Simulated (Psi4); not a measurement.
# GaH2ClO (SMILES [OH][GaH][Cl]) at PBE/def2-SVPD

What is the vertical ionisation energy of GaH2ClO at PBE/def2-SVPD? 

The calculation is run with Psi4 1.11.

5 further runs of the same task are left out: 4 that didn't finish, 1 set aside as unsound or not needed. Runs told in other sessions of the task aren't counted.

**1. The molecule**

The species is GaH2ClO (5 atoms), meant as a singlet with charge 0. SMILES: `[OH][GaH][Cl]`. The coordinates come from a PBE0-D4/def2-TZVP relaxation. This is one conformer, not always the lowest.

Bond lengths: O1–Ga2 1.772 Å, Ga2–Cl3 2.145 Å, O1–H4 0.960 Å, Ga2–H5 1.541 Å. Angles: O1–Ga2–Cl3 115.0°, O1–Ga2–H5 122.5°, Cl3–Ga2–H5 122.5°, Ga2–O1–H4 113.5°.

**2. Energy and forces at PBE/def2-SVPD**

File clgah2o.dat:

```
memory 2200 mb

molecule m {
  0 1
  O
  Ga 1 r2
  Cl 2 r3 1 a3
  H 1 r4 2 a4 3 d4
  H 2 r5 1 a5 4 d5

  r2 = 1.772163
  r3 = 2.144934
  a3 = 115.03345
  r4 = 0.960472
  a4 = 113.49163
  d4 = 0.02628
  r5 = 1.541363
  a5 = 122.45633
  d5 = -179.97593
  symmetry c1
  no_reorient
  no_com
}

set {
  puream true
  e_convergence 1e-09
  d_convergence 1e-08
  scf_type pk
  dft_radial_points 99
  dft_spherical_points 590
}

e_tot, wfn = gradient("pbe/def2-SVPD", return_wfn=True)
oeprop(wfn, "DIPOLE", "MULLIKEN_CHARGES", "MAYER_INDICES", title="PBE")
```

Run with:

```bash
$ psi4 -n 1 clgah2o.dat clgah2o.out
```

clgah2o.out (excerpt; [...] marks lines left out):

```text
[...]
  Running in c1 symmetry.
[...]
  Nuclear repulsion =  255.054746025313733
[...]
  Multiplicity = 1
[...]
  Nalpha       = 29
  Nbeta        = 29
[...]
    Number of basis functions: 104
[...]
   @RKS iter   1: -2458.45552298320627   -1.08452e+00   2.63840e-02 ADIIS/DIIS
[...]
   @RKS iter  14: -2460.56467620002422    2.72848e-12   4.94589e-09 DIIS
[...]
    Orbital Energies [Eh]
    ---------------------
    Doubly Occupied:
       1A   -370.942545     2A   -100.646826     3A    -45.359122
       4A    -40.217155     5A    -40.213759     6A    -40.212517
       7A    -18.778105     8A     -9.179885     9A     -7.007628
      10A     -7.002084    11A     -7.001037    12A     -5.309506
      13A     -3.643291    14A     -3.635650    15A     -3.631794
      16A     -0.905990    17A     -0.788566    18A     -0.773344
      19A     -0.771551    20A     -0.770358    21A     -0.763467
      22A     -0.724842    23A     -0.468964    24A     -0.395546
      25A     -0.332842    26A     -0.308702    27A     -0.304771
      28A     -0.283450    29A     -0.281260
[...]
  @RKS Final Energy: -2460.56467620002422
   => Energetics <=
    Nuclear Repulsion Energy =            255.0547460253137331
    One-Electron Energy =               -3931.2185030852069758
    Two-Electron Energy =                1327.6449274813760439
    DFT Exchange-Correlation Energy =    -112.0458466215067546
    Empirical Dispersion Energy =           0.0000000000000000
    VV10 Nonlocal Energy =                  0.0000000000000000
    Total Energy =                      -2460.5646762000242234
[...]
  -Total Gradient:
     Atom            X                  Y                   Z
    ------   -----------------  -----------------  -----------------
       1        0.000000327921    -0.011667397087     0.008388896353
       2       -0.000001688372    -0.008235517205    -0.008937981227
       3        0.000001333259     0.010070863465    -0.004785725960
       4        0.000001079051     0.011938367306     0.006389830324
       5       -0.000001072042    -0.002114208624    -0.001013535684
[...]
 Multipole Moments:
 ------------------------------------------------------------------------------------
     Multipole            Electronic (a.u.)      Nuclear  (a.u.)        Total (a.u.)
 ------------------------------------------------------------------------------------
 L = 1.  Multiply by 2.5417464519 to convert [e a0] to [Debye]
 Dipole X            :          0.0001233           -0.0003481           -0.0002248
 Dipole Y            :          1.1296430           -0.9184804            0.2111626
 Dipole Z            :          1.9679772           -1.9901509           -0.0221736
 Magnitude           :                                                    0.2123237
[...]
  Mulliken Charges: (a.u.)
   Center  Symbol    Alpha    Beta     Spin     Total
       1     O     4.28217  4.28217  0.00000 -0.56434
       2    GA    15.06573 15.06573  0.00000  0.86854
       3    CL     8.77549  8.77549  0.00000 -0.55097
       4     H     0.41751  0.41751  0.00000  0.16499
       5     H     0.45911  0.45911  0.00000  0.08179
   Total alpha = 29.00000, Total beta = 29.00000, Total charge = -0.00000
  Mayer Bond Indices:
[...]
```

Wall time 29 s (1 thread of AMD EPYC 7R43 (Zen 3), shared host); peak memory 0.8 GiB.

**3. The doublet cation: a single-point energy at UPBE/def2-SVPD**

File calc.dat:

```
memory 2200 mb

molecule mol {
  1 2
  O
  Ga 1 r2
  Cl 2 r3 1 a3
  H 1 r4 2 a4 3 d4
  H 2 r5 1 a5 4 d5

  r2 = 1.772163
  r3 = 2.144934
  a3 = 115.03345
  r4 = 0.960472
  a4 = 113.49163
  d4 = 0.02628
  r5 = 1.541363
  a5 = 122.45633
  d5 = -179.97593
  units angstrom
  symmetry c1
  no_reorient
  no_com
}

set basis def2-SVPD
set reference uks
set puream true
set e_convergence 1e-09
set d_convergence 1e-08
set scf_type pk
set dft_radial_points 99
set dft_spherical_points 590
set maxiter 100

result, w = energy('pbe', return_wfn=True)
oeprop(w, 'WIBERG_LOWDIN_INDICES', 'QUADRUPOLE', 'DIPOLE', title='PBE')
```

Run with:

```bash
$ psi4 calc.dat calc.out -n 1
```

calc.out (excerpt; [...] marks lines left out):

```text
[...]
  Running in c1 symmetry.
[...]
  Nuclear repulsion =  255.054746025313733
[...]
  Multiplicity = 2
[...]
  Nalpha       = 29
  Nbeta        = 28
[...]
    Number of basis functions: 104
[...]
   @UKS iter   1: -2457.92611856129770   -5.55115e-01   2.66742e-02 ADIIS/DIIS
[...]
   @UKS iter  63: -2460.16147619438789   -3.63798e-12   7.55971e-09 DIIS
[...]
   @S^2 Observed:                7.535201482E-01
[...]
  @UKS Final Energy: -2460.16147619438789
   => Energetics <=
    Nuclear Repulsion Energy =            255.0547460253137331
    One-Electron Energy =               -3916.2753787959136389
    Two-Electron Energy =                1312.7801701202974982
    DFT Exchange-Correlation Energy =    -111.7210135440853662
    Empirical Dispersion Energy =           0.0000000000000000
    VV10 Nonlocal Energy =                  0.0000000000000000
    Total Energy =                      -2460.1614761943878875
  UHF NO Occupations:
  HONO-2 :   27  A 1.9997257
  HONO-1 :   28  A 1.9988827
[...]
 Multipole Moments:
 ------------------------------------------------------------------------------------
     Multipole            Electronic (a.u.)      Nuclear  (a.u.)        Total (a.u.)
 ------------------------------------------------------------------------------------
 L = 1.  Multiply by 2.5417464519 to convert [e a0] to [Debye]
 Dipole X            :          0.0396332           -0.0003481            0.0392851
 Dipole Y            :          0.7942433           -0.9184804           -0.1242371
 Dipole Z            :          1.8935264           -1.9901509           -0.0966245
 Magnitude           :                                                    0.1622174
 L = 2.  Multiply by 1.3450342976 to convert [e a0^2] to [Debye ang]
 Quadrupole XX       :        -22.5453988            0.0000006          -22.5453982
 Quadrupole XY       :          0.2366995            0.0007988            0.2374983
[...]
```

Wall time 1.7 min (1 thread of AMD EPYC 7R43 (Zen 3), shared host); peak memory 0.81 GiB.

**4. Summary of results**

Level: PBE/def2-SVPD.

| quantity | value |
| --- | --- |
| singlet GaH2ClO: total energy | -2460.56468 Eh |
| singlet GaH2ClO: dipole moment | 0.54 D |
| singlet GaH2ClO: HOMO energy | -7.65 eV |
| singlet GaH2ClO: LUMO energy | -2.05 eV |
| singlet GaH2ClO: HOMO–LUMO gap | 5.61 eV |
| singlet GaH2ClO: largest force on an atom | 0.739 eV/Å |
| doublet cation: total energy | -2460.16148 Eh |
| doublet cation: HOMO energy (highest over α and β) | -14.33 eV |
| doublet cation: LUMO energy (lowest over α and β) | -14.26 eV |
| doublet cation: ⟨S²⟩ | 0.754 |
| vertical ionisation energy (to the doublet cation) | 10.972 eV |

**Reading.** Removing an electron at fixed nuclei costs 10.97 eV (1059 kJ/mol). The largest force (singlet GaH2ClO) is 0.74 eV/Å: the shape isn't a stationary point for this species at this level. −ε(HOMO) before ionisation, 7.65 eV, is 3.32 eV below this ionisation energy. Mulliken charges (singlet GaH2ClO) run from -0.56 on O1 to +0.87 on Ga2; in a basis this large or diffuse they mean little.
